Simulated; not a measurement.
# AlB2Sb3: what a guessed cell relaxes into, part 3 of 3

Where does this trial cell of AlB2Sb3 go when cell and atoms are let free?

DFT PBE, scalar-relativistic, plane waves, PAW.

### 4 Relaxation on the finer mesh

The end of the coarse run is made exact in the group found at a tolerance of 0.06 Å and reduced to its primitive cell.

input.yaml reads:

```yaml
crystal:
  lattice:
    - [-1.9612445659, 1.9612445659, 8.5561333637]
    - [1.9612445659, -1.9612445659, 8.5561333637]
    - [1.9612445659, 1.9612445659, -8.5561333637]
  atoms:
    - { symbol: Al, position: [0.75, 0.25, 0.5] }
    - { symbol: B, position: [0.4258134314, 0.9258134314, 0.5] }
    - { symbol: B, position: [0.0741865686, 0.5741865686, 0.5] }
    - { symbol: Sb, position: [0.8509854833, 0.8509854833, 0.0] }
    - { symbol: Sb, position: [0.5, 0.5, 0.0] }
    - { symbol: Sb, position: [0.1490145167, 0.1490145167, 0.0] }
basis:
  ecutwfc: 420
kpoints:
  mp_grid: { grid: [12, 12, 12] }
hamiltonian:
  xc: pbe
scf:
  occupations: { method: gaussian, width: 0.01 }
output:
  forces: true
  stress: true
  eigenvalues: true
  write_density: true
  write_potential: true
  elf: true
  volumetric_format: npy
relax:
  adjacent_minimum: "off"
  f_tol: 0.01
  max_steps: 80
  cell: { stress_tol: 0.05 }
```

On the command line:

```sh
$ dft run input.yaml --threads 1 --pin off --max-ram 2560MiB --backend cpu --events-out ev --progress --plain --runs-dir out
```

The log of the run:

```text
Warning: RAYON_NUM_THREADS=1 ignored (pool sized by the plan → 1); use --threads N
basis.fft_grid_basis auto: the FFT boxes are laid along the combinations [[1, -1, 0], [0, 1, 0], [1, 0, 1]] of the cell's own vectors, 5.547, 8.994 and 3.922 Å long. The dense box has 40×64×27 points. Along the cell's own vectors, as sized, it would have 64×64×64, 3.79 times as many. Of the 8 symmetry operations that the crystal satisfies within crystal.symmetry.tolerance (time reversal apart; of a slab, those that keep its plane) the dense box along the cell's own vectors carries 8, and the one as laid loses 7 of those. basis.fft_grid_basis: typed keeps the cell's own vectors: state it where this run's energies or levels are differenced outside the engine with another run's, or held beside a run that keeps those vectors. Those combinations have planes normal to reciprocal vector 3, as the cell's own vectors have. Each planar average written beside output.write_density, output.write_potential has a row for each plane of the box: 27. The volumetric files lie along those combinations, not along the cell's own vectors: a cube or XSF file states them, and fields.json those of NumPy files.
Engine: dft, x86_64-unknown-linux-gnu
Pseudopotentials: kind: paw
Pseudopotential: Al, paw, valence charge 3, recommended cutoff 420 eV (normal), Al.paw
Pseudopotential: B, paw, valence charge 3, recommended cutoff 420 eV (normal), B.paw
Pseudopotential: Sb, paw, valence charge 15, recommended cutoff 420 eV (normal), Sb.paw
Functional definition: PBE
  parameter kappa = 0.804
  parameter beta = 0.06672455060314922
  exchange = pbe_x(kappa = kappa, mu = beta*pi^2/3)
  correlation = pbe_c(beta = beta)
Crystal: 6 atoms, lattice volume = 131.644 Å³
Basis set: ecut = 420 eV, 2553 PW (Γ), FFT grids on a1−a2, a2, a1+a3, exchange–correlation on 80×128×54 points (8 copies of the dense FFT grid, shifted against one another)
Bands: 33, of which v1, the nominal top of the filled ones, is band 27 counted from 1 (26 counted from 0)
Symmetry: 8 space group operations
Space group: I-4m2 (ITA 119), of the structure as read, at distance tolerance 5.1e-5 Å
k-points: 163 of 1728 (time reversal used)
Non-local potential: Al, projectors of the file, l = 0: 2, l = 1: 2, l = 2: 1
Non-local potential: B, projectors of the file, l = 0: 2, l = 1: 2, l = 2: 1
Non-local potential: Sb, projectors of the file, l = 0: 2, l = 1: 2, l = 2: 2, l = 3: 2
PAW form: soft (Blöchl's): semilocal exchange-correlation on the pseudo side does not see the compensation charge
PAW one-centre angular grid: Al, 110 points (default); XC on 64 Gauss nodes
PAW one-centre angular grid: B, 110 points (default); XC on 64 Gauss nodes
PAW one-centre angular grid: Sb, 590 points (default); XC on 64 Gauss nodes
Initial density: superposition of atomic densities (neutral atoms: chi_scale 0, normalization atom), corrected by the library's trained network
Initial wavefunctions: pseudopotential atomic-orbital guess
Functional: x = pbe(κ = 0.804, μ = 0.2195149727645171), c = pbe(β = 0.06672455060314922)
SCF iter   1: F=—  HF=-20300.804747 eV  |F-HF|=—  |Δ(HF+E_count)|=         —  Δρ=3.21e-3  dr2=3.30e-2  ethr=1.77e-3  ⟨swp⟩=7.3  Hψ=24654  notcnv=0
preconditioner: auto → Resta (q_TF=auto, 2.352 Å⁻¹)  ε∞=4.9  [insulator: Δε(μ)=0.307 eV  Ē_g=8.048 eV  σ=0.010 eV  W_gap=1.00  n_scr=26 (ndim 8)  ℏωp=15.9 eV  f_vac=0.006  D(μ)=0.00/eV (n_scr^D=0)  ε∞_Penn≈4.9]
SCF iter   2: F=—  HF=-20300.797275 eV  |F-HF|=—  |Δ(HF+E_count)|=   7.47e-3  Δρ=1.22e-3  dr2=3.09e-3  ethr=6.12e-5  ⟨swp⟩=3.8  Hψ=12059  notcnv=0  defer=295
SCF iter   3: F=—  HF=-20300.796814 eV  |F-HF|=—  |Δ(HF+E_count)|=   4.61e-4  Δρ=5.07e-4  dr2=5.06e-4  ethr=5.72e-6  ⟨swp⟩=2.3  Hψ=7288  notcnv=0  defer=295
SCF iter   4: F=—  HF=-20300.796871 eV  |F-HF|=—  |Δ(HF+E_count)|=   5.72e-5  Δρ=1.48e-4  dr2=4.36e-5  ethr=9.37e-7  ⟨swp⟩=2.0  Hψ=7258  notcnv=0  defer=295
SCF iter   5: F=—  HF=-20300.796934 eV  |F-HF|=—  |Δ(HF+E_count)|=   6.22e-5  Δρ=5.00e-5  dr2=6.31e-6  ethr=8.07e-8  ⟨swp⟩=2.0  Hψ=7016  notcnv=0  defer=295
SCF iter   6: F=—  HF=-20300.796940 eV  |F-HF|=—  |Δ(HF+E_count)|=   6.68e-6  Δρ=1.18e-5  dr2=2.34e-7  ethr=1.17e-8  ⟨swp⟩=2.0  Hψ=7039  notcnv=0  defer=295
SCF iter   7: F=-20300.796940 eV  HF=-20300.796940 eV  |F-HF|=1.19e-8  |Δ(HF+E_count)|=   2.10e-7  Δρ=3.85e-6  dr2=2.07e-8  ethr=1.85e-10  ⟨swp⟩=14.5  Hψ=41225  notcnv=0
SCF 1 converged in 7 iterations: F = -20300.796940 eV  dr2 = 2.07e-8
relax step   1: F+E_penalty+E_count = -20300.79694047 eV  Δ(F+E_penalty+E_count) = +0.000e0 eV  max|allowed force component| = 1.157e-2 eV/Å  Δτ_max = 0.0000 Å  P = -0.001 GPa  Ω = 131.644 Å³  (7 SCF iters, dr2 threshold 1.00e-7 eV, accepted)
Crystal: 6 atoms, lattice volume = 131.623 Å³
Basis set: ecut = 420 eV, 2561 PW (Γ), FFT grids on a1−a2, a2, a1+a3, exchange–correlation on 80×128×54 points (8 copies of the dense FFT grid, shifted against one another)
Initial density: handed on by an earlier stage of this run
Initial wavefunctions: those handed on with the density
iter 1 solved again at ethr=2.18e-7 eV; its pass at ethr=3.10e-3 eV (dr2=1.18e-4 eV) is discarded
SCF iter   1: F=—  HF=-20300.796773 eV  |F-HF|=—  |Δ(HF+E_count)|=         —  Δρ=3.01e-4  dr2=8.96e-5  ethr=2.18e-7  ⟨swp⟩=3.1  Hψ=31344  notcnv=0
preconditioner: auto → Resta (q_TF=auto, 2.352 Å⁻¹)  ε∞=4.9  [insulator: Δε(μ)=0.264 eV  Ē_g=8.050 eV  σ=0.010 eV  W_gap=1.00  n_scr=26 (ndim 8)  ℏωp=15.9 eV  f_vac=0.004  D(μ)=0.00/eV (n_scr^D=0)  ε∞_Penn≈4.9]
SCF iter   2: F=—  HF=-20300.796779 eV  |F-HF|=—  |Δ(HF+E_count)|=   5.70e-6  Δρ=1.70e-4  dr2=3.05e-5  ethr=1.66e-7  ⟨swp⟩=1.0  Hψ=5380  notcnv=0
SCF iter   3: F=—  HF=-20300.796810 eV  |F-HF|=—  |Δ(HF+E_count)|=   3.16e-5  Δρ=2.76e-5  dr2=1.36e-6  ethr=5.65e-8  ⟨swp⟩=2.0  Hψ=6986  notcnv=0
SCF iter   4: F=—  HF=-20300.796810 eV  |F-HF|=—  |Δ(HF+E_count)|=   8.29e-8  Δρ=8.71e-6  dr2=9.66e-8  ethr=2.53e-9  ⟨swp⟩=2.0  Hψ=8973  notcnv=0
SCF iter   5: F=-20300.796810 eV  HF=-20300.796810 eV  |F-HF|=3.75e-9  |Δ(HF+E_count)|=   8.73e-8  Δρ=2.27e-6  dr2=7.82e-9  ethr=1.44e-10  ⟨swp⟩=8.3  Hψ=32388  notcnv=0
SCF 2 converged in 5 iterations: F = -20300.796810 eV  dr2 = 7.82e-9
relax step   2: F+E_penalty+E_count = -20300.79681047 eV  Δ(F+E_penalty+E_count) = +1.300e-4 eV  max|allowed force component| = 3.745e-2 eV/Å  Δτ_max = 0.0038 Å  P = +0.001 GPa  Ω = 131.623 Å³  energy of the carried Pulay correction = +8.333e-6 eV  (5 SCF iters, dr2 threshold 7.78e-8 eV, rejected (line search))
Crystal: 6 atoms, lattice volume = 131.631 Å³
iter 1 solved again at ethr=9.05e-8 eV; its pass at ethr=3.10e-3 eV (dr2=4.89e-5 eV) is discarded
SCF iter   1: F=—  HF=-20300.797151 eV  |F-HF|=—  |Δ(HF+E_count)|=         —  Δρ=2.00e-4  dr2=3.97e-5  ethr=9.05e-8  ⟨swp⟩=3.1  Hψ=30480  notcnv=0
preconditioner: auto → Resta (q_TF=auto, 2.352 Å⁻¹)  ε∞=4.9  [insulator: Δε(μ)=0.253 eV  Ē_g=8.051 eV  σ=0.010 eV  W_gap=1.00  n_scr=26 (ndim 8)  ℏωp=15.9 eV  f_vac=0.004  D(μ)=0.00/eV (n_scr^D=0)  ε∞_Penn≈4.9]
SCF iter   2: F=—  HF=-20300.797154 eV  |F-HF|=—  |Δ(HF+E_count)|=   3.34e-6  Δρ=1.06e-4  dr2=1.13e-5  ethr=7.35e-8  ⟨swp⟩=1.2  Hψ=5418  notcnv=0
SCF iter   3: F=—  HF=-20300.797154 eV  |F-HF|=—  |Δ(HF+E_count)|=   4.56e-7  Δρ=2.58e-5  dr2=1.06e-6  ethr=2.10e-8  ⟨swp⟩=2.0  Hψ=6787  notcnv=0
SCF iter   4: F=—  HF=-20300.797175 eV  |F-HF|=—  |Δ(HF+E_count)|=   2.12e-5  Δρ=5.44e-6  dr2=3.92e-8  ethr=1.96e-9  ⟨swp⟩=2.5  Hψ=8048  notcnv=0
SCF iter   5: F=—  HF=-20300.797175 eV  |F-HF|=—  |Δ(HF+E_count)|=   3.03e-8  Δρ=1.16e-6  dr2=2.51e-9  ethr=7.27e-11  ⟨swp⟩=2.0  Hψ=7334  notcnv=0
SCF iter   6: F=—  HF=-20300.797175 eV  |F-HF|=—  |Δ(HF+E_count)|=   1.66e-9  Δρ=4.25e-7  dr2=3.46e-10  ethr=4.64e-12  ⟨swp⟩=2.0  Hψ=8965  notcnv=0
SCF iter   7: F=-20300.797175 eV  HF=-20300.797175 eV  |F-HF|=3.27e-11  |Δ(HF+E_count)|=  2.00e-10  Δρ=1.16e-7  dr2=2.34e-11  ethr=1.00e-12  ⟨swp⟩=6.8  Hψ=25210  notcnv=0
SCF 3 converged in 7 iterations: F = -20300.797175 eV  dr2 = 2.34e-11
relax step   3: F+E_penalty+E_count = -20300.79717514 eV  Δ(F+E_penalty+E_count) = -2.347e-4 eV  max|allowed force component| = 9.874e-4 eV/Å  Δτ_max = 0.0008 Å  P = -0.001 GPa  Ω = 131.631 Å³  energy of the carried Pulay correction = +5.128e-6 eV  (7 SCF iters, accepted)
Initial wavefunctions: pseudopotential atomic-orbital guess (no wavefunctions were taken with the density)
iter 1 solved again at ethr=6.70e-7 eV; its pass at ethr=3.10e-3 eV (dr2=3.62e-4 eV) is discarded
SCF iter   1: F=—  HF=-20300.797144 eV  |F-HF|=—  |Δ(HF+E_count)|=         —  Δρ=4.67e-6  dr2=2.98e-8  ethr=6.70e-7  ⟨swp⟩=3.0  Hψ=37736  notcnv=0
eigensolver tolerance schedule: the retry pair's looser diagonalisation over-reported the residual by 12146.87 of it (diagonalisation noise at an unbounded share of the residual, at the tolerance the schedule requests for it); recorded, not acted on — ethr = c·dr2/N_el stays at c = 1.0e-1
SCF iter   2: F=—  HF=-20300.797173 eV  |F-HF|=—  |Δ(HF+E_count)|=   2.85e-5  Δρ=2.63e-6  dr2=1.07e-8  ethr=5.52e-11  ⟨swp⟩=3.8  Hψ=12428  notcnv=0
SCF iter   3: F=—  HF=-20300.797173 eV  |F-HF|=—  |Δ(HF+E_count)|=  8.00e-10  Δρ=1.78e-6  dr2=3.70e-9  ethr=1.99e-11  ⟨swp⟩=1.4  Hψ=5725  notcnv=0
SCF iter   4: F=—  HF=-20300.797173 eV  |F-HF|=—  |Δ(HF+E_count)|=   1.39e-9  Δρ=5.42e-7  dr2=4.00e-10  ethr=6.86e-12  ⟨swp⟩=2.0  Hψ=6873  notcnv=0
SCF iter   5: F=-20300.797173 eV  HF=-20300.797173 eV  |F-HF|=7.28e-12  |Δ(HF+E_count)|=  9.46e-11  Δρ=6.84e-8  dr2=4.36e-12  ethr=1.00e-12  ⟨swp⟩=5.0  Hψ=28009  notcnv=0
SCF 4 converged in 5 iterations: F = -20300.797173 eV  dr2 = 4.36e-12
relax step   4: F+E_penalty+E_count = -20300.79717267 eV  Δ(F+E_penalty+E_count) = +2.475e-6 eV  max|allowed force component| = 9.874e-4 eV/Å  Δτ_max = 0.0000 Å  P = -0.001 GPa  Ω = 131.631 Å³  stress off target by 1.29e-3 GPa  SCF on the basis re-selected at this cell (its energy is not comparable with the rows above)  (5 SCF iters)
basis re-selected at this cell: Δ(F+E_penalty+E_count) = +2.475e-6 eV, ΔP = -0.000 GPa vs the last step (what re-selecting the basis moved, of the pressure what is left beyond the Pulay correction that the steps carried, after the strain that the cell walked since its last selection, with what the two solves' SCF thresholds leave and, on support functions, any second-order correction that the steps lacked; it is no measure of the basis error at this ecutwfc). This SCF's stress stands 1.29e-3 GPa from its target on what of the cell is left free (relax.cell.stress_tol is 5.00e-2 GPa) and its largest allowed force component is 9.87e-4 eV/Å (relax.f_tol is 1.00e-2 eV/Å): within both
SCF converged after 5 iterations
Free energy (F): -20300.797173 eV
Harris-Foulkes:  -20300.797173 eV  (|F-HF|=7.28e-12)
Internal energy: -20300.797173 eV  (E = F + TS)
E sigma→0 (E₀):  -20300.797173 eV
Fermi energy:    9.106441 eV
--- Per-component energies (eV) ---
  E_band       = -530.722637
  E_kinetic    = 734.232694
  E_local      = -5410.361986  (includes V_loc(G=0)·N_el)
  E_nonlocal   = 1127.162692
  E_hartree    = 2456.751781
  E_xc         = -515.736685
  E_vxc        = -389.658238  (∫ρ·V_xc dr)
  E_paw        = -14358.104527  (= ΣΔE_a)
  E_vpaw       = -1505.601474  (= ΣTr[D̂ρ^β])
  E_aug_tail   = -0.000011  (compensation charges beyond the density's cutoff)
  E_ewald      = -4334.741130
  E_smearing   = -0.000000  (= −TS)
  E_closure    = 0.000000  (closes the sum)
  Σ components = -20300.797173   (vs F -20300.797173, Δ=0.00e0)
--- Forces (eV/Å), atoms counted from 1 ---
  atom   1  Al     0.00000000     0.00000000    -0.00000000
  atom   2  B      0.00000000     0.00000000    -0.00098741
  atom   3  B      0.00000000     0.00000000     0.00098741
  atom   4  Sb    -0.00000000     0.00000000    -0.00028279
  atom   5  Sb    -0.00000000    -0.00000000     0.00000000
  atom   6  Sb    -0.00000000    -0.00000000     0.00028279
  max |Σ_I F_I| component: 1.88e-16 eV/Å
--- Stress (GPa, compression-positive) ---
       -0.001290      -0.000000       0.000000
       -0.000000      -0.001290       0.000000
        0.000000       0.000000       0.000278
  P = ⅓ Tr σ = -0.0008 GPa (-0.008 kbar)
--- Band table (eV; the first three rows and the last of 163) ---
  k-point 0: bands = ["-20.5640", "-20.5640", "-20.5593", "-20.5567", "-20.5196", "-20.2148", "-20.2139", "-20.2128", "-20.2128", "-20.1934", "-20.1934", "-20.1791", "-20.1787", "-20.1659", "-20.1654", "-4.0097", "-2.3964", "-1.6341", "3.0928", "3.5655", "5.3717", "5.3717", "6.4711", "6.4711", "8.4142", "8.9798", "8.9798", "9.2328", "9.3963", "10.1257", "10.5354", "11.3021", "11.3021"]
  k-point 1: bands = ["-20.5643", "-20.5643", "-20.5587", "-20.5548", "-20.5201", "-20.2141", "-20.2135", "-20.2125", "-20.2122", "-20.1939", "-20.1936", "-20.1782", "-20.1777", "-20.1664", "-20.1659", "-3.8930", "-2.3021", "-1.5601", "2.9549", "3.3778", "5.1780", "5.3094", "6.1636", "6.2113", "8.0809", "8.1386", "8.5045", "9.8477", "9.9331", "10.6496", "10.9539", "10.9825", "11.6949"]
  k-point 2: bands = ["-20.5652", "-20.5649", "-20.5570", "-20.5499", "-20.5216", "-20.2144", "-20.2139", "-20.2095", "-20.2090", "-20.1950", "-20.1941", "-20.1755", "-20.1751", "-20.1677", "-20.1673", "-3.5460", "-2.0298", "-1.3589", "2.5626", "2.9650", "4.7171", "4.8463", "5.9443", "5.9466", "6.8717", "7.3192", "7.7153", "10.3421", "10.9469", "11.1883", "11.6101", "12.0211", "12.1394"]
  k-point 162: bands = ["-20.5640", "-20.5640", "-20.5593", "-20.5567", "-20.5196", "-20.2148", "-20.2140", "-20.2129", "-20.2129", "-20.1934", "-20.1934", "-20.1789", "-20.1788", "-20.1660", "-20.1653", "-3.8677", "-3.0026", "-0.7087", "1.4639", "5.2740", "5.2740", "5.9870", "6.4195", "6.8369", "6.8369", "8.3357", "8.3357", "9.3714", "9.5137", "10.2228", "10.4681", "11.9426", "12.4047"]
--- Relaxed structure (3 steps of the walk, 2 accepted, 1 SCFs on fresh bases) ---
  F+E_penalty+E_count = -20300.79717267 eV   max|allowed force component| = 9.874e-4 eV/Å   (the final SCF, on the basis selected at the relaxed cell)
  cell:  # Å, volume = 131.6313 Å³
    - [-1.9592132915377216, 1.9592132915377216, 8.573058951121398]
    - [1.9592132915377216, -1.9592132915377216, 8.573058951121398]
    - [1.9592132915377216, 1.9592132915377216, -8.573058951121398]
  atoms:
    - { symbol: Al, position: [0.75, 0.25, 0.49999999999999994] }
    - { symbol: B, position: [0.4257968421962773, 0.9257968421962772, 0.5] }
    - { symbol: B, position: [0.07420315780372275, 0.5742031578037228, 0.5] }
    - { symbol: Sb, position: [0.8509399335808034, 0.8509399335808034, 2.067384321927049e-34] }
    - { symbol: Sb, position: [0.5000000000000001, 0.5000000000000001, 8.392357297823842e-35] }
    - { symbol: Sb, position: [0.14906006641919678, 0.14906006641919678, 2.5365759190210072e-36] }
```

Run time: 11 min. Hardware: 1 thread of Intel Xeon at 2.50GHz (Skylake/Cascade Lake), shared host; peak memory 0.81 GiB.

Step by step:

```csv
step,energy from step 1 (eV/cell),largest force component (eV/Å),pressure (GPa),volume (Å³)
1,0.0000,0.0116,0.00,131.64
2,0.0001,0.0374,0.00,131.62
3,-0.0002,0.0010,0.00,131.63
4,-0.0002,0.0010,0.00,131.63
```

Step 1 is the start. Step 4 repeats the geometry before it on a plane-wave basis chosen anew for that cell, so its energy need not be comparable with the rows above. Step 2 was tried and not accepted.

Lengths and angles in the start's conventional setting:

|  | before | after | change |
| --- | --- | --- | --- |
| a (Å) | 3.922 | 3.918 | -0.1 % |
| b (Å) | 3.922 | 3.918 | -0.1 % |
| c (Å) | 17.112 | 17.146 | +0.2 % |
| volume (Å³/atom) | 21.94 | 21.94 | 0.0 % |
| shortest distance (Å) | 2.336 | 2.336 | 0.0 % |
| space group (0.01 Å) | I-4m2 | I-4m2 | same |

Forces and stress were held to the start's 8 operations: a distortion of lower symmetry was not tested.

Axes a, b and c in the maps are those of this run's conventional cell (a, b, c = 3.918, 3.918, 17.146 Å).

Density in a lattice plane of the grid's cell (edges 3.92 and 17.15 Å, at 0.000 of the third edge), which holds Al and B and Sb.

Ten even steps from ' ' (0.02 e/Å³) to '@' (23.22 e/Å³):
```
            
            
@@..      ..
            
            
            
            
            
            
@@..      ..
            
            
            
            
            
            
@@..      ..
            
            
            
```
Columns run along the first of these edges and rows up along the second, over one cell in 6 and 20 even steps from the bottom left corner. Atoms in the plane (fractional): Al at (0.50, 0.75), B at (0.50, 0.43), B at (0.50, 0.07), Sb at (0.00, 0.85), Sb at (0.00, 0.50), Sb at (0.00, 0.15).

ELF in the same plane.

Ten even steps from '0' (0.00) to '9' (0.89):
```
210001
343034
026262
369496
472327
014441
001210
100000
332023
016561
359395
135353
002420
000000
420002
342024
015451
359395
235353
002520
```
Columns run along the first of these edges and rows up along the second, over one cell in 6 and 20 even steps from the bottom left corner. Atoms in the plane (fractional): Al at (0.50, 0.75), B at (0.50, 0.43), B at (0.50, 0.07), Sb at (0.00, 0.85), Sb at (0.00, 0.50), Sb at (0.00, 0.15).

Both are smooth fields of the valence electrons: close to the nuclei they are not physical.

Maxima of ELF outside the ion cores: 0.92 on the Al–Sb line, 1.0 Å from Al; 0.88 on the B–Sb line, 0.9 Å from B.

### 5 Changing settings: mp_grid.grid [15, 15, 15], lower_state_search off

input.yaml reads:

```yaml
crystal:
  lattice:
    - [-1.9592132915, 1.9592132915, 8.5730589511]
    - [1.9592132915, -1.9592132915, 8.5730589511]
    - [1.9592132915, 1.9592132915, -8.5730589511]
  atoms:
    - { symbol: Al, position: [0.75, 0.25, 0.5] }
    - { symbol: B, position: [0.4257968422, 0.9257968422, 0.5] }
    - { symbol: B, position: [0.0742031578, 0.5742031578, 0.5] }
    - { symbol: Sb, position: [0.8509399336, 0.8509399336, 0.0] }
    - { symbol: Sb, position: [0.5, 0.5, 0.0] }
    - { symbol: Sb, position: [0.1490600664, 0.1490600664, 0.0] }
basis:
  ecutwfc: 420
kpoints:
  mp_grid: { grid: [15, 15, 15] }
hamiltonian:
  xc: pbe
scf:
  occupations: { method: gaussian, width: 0.01 }
  lower_state_search: "off"
output:
  forces: true
  eigenvalues: true
  stress: true
```

On the command line:

```sh
$ dft run input.yaml --threads 1 --pin off --max-ram 2560MiB --backend cpu --events-out ev --progress --plain --runs-dir out
```

The log of the run (excerpt; [...] marks lines left out):

```text
Warning: RAYON_NUM_THREADS=1 ignored (pool sized by the plan → 1); use --threads N
[...]
[... 5 set-up lines as earlier in the session ...]
[...]
Crystal: 6 atoms, lattice volume = 131.631 Å³
[...]
  atom   3  B      0.00000000     0.00000000     0.00096481
  atom   4  Sb    -0.00000000     0.00000000     0.00016575
  atom   5  Sb    -0.00000000     0.00000000    -0.00000000
  atom   6  Sb    -0.00000000     0.00000000    -0.00016575
[...]
--- Stress (GPa, compression-positive) ---
       -0.001784       0.000000      -0.000000
        0.000000      -0.001784       0.000000
       -0.000000      -0.000000       0.003202
  P = ⅓ Tr σ = -0.0001 GPa (-0.001 kbar)
--- Band table (eV; the first three rows and the last of 288) ---
[...]
```

Wall time 3.6 min (1 thread of Intel Xeon at 2.50GHz (Skylake/Cascade Lake), shared host); peak memory 1.1 GiB.

| run | ending | energy change | pressure (GPa) | gap (eV) | force (eV/Å) | cycles | time |
| --- | --- | --- | --- | --- | --- | --- | --- |
| step 4 | converged | 0 | 0.0 | 0.25 | 0.00 | - | 11 min |
| variant | converged | -0.1 meV/atom | 0.0 | 0.25 | 0.00 | 7 | 3.6 min |

Changing the k-point mesh and search for lower states hardly moves the energy: -0.1 meV/atom.

### 6 Results

This closing draws on all 3 parts. Changes of volume or cell count from the first structure of part 1.

```
                              quantity                                                                       value
symmetry at the end (tolerance 0.02 Å)                                                 space group I-4m2 (No. 119)
                     conventional cell  a = 3.918 Å, b = 3.918 Å, c = 17.146 Å, α = 90.00°, β = 90.00°, γ = 90.00°
                                volume                                                               21.94 Å³/atom
              energy over the elements                                                               +0.33 eV/atom
                       gap on the mesh                                                                     0.25 eV
```

What this shows: The space group I-4m2 (No. 119) is kept, and the volume per atom grows by 8.5 % from the first guess. The formation energy is positive, so the separate elements lie lower. No finished test with a distortion of lower symmetry is shown, so the end may be a saddle point. These runs have no spin-orbit coupling; with Sb it would split and shift bands.
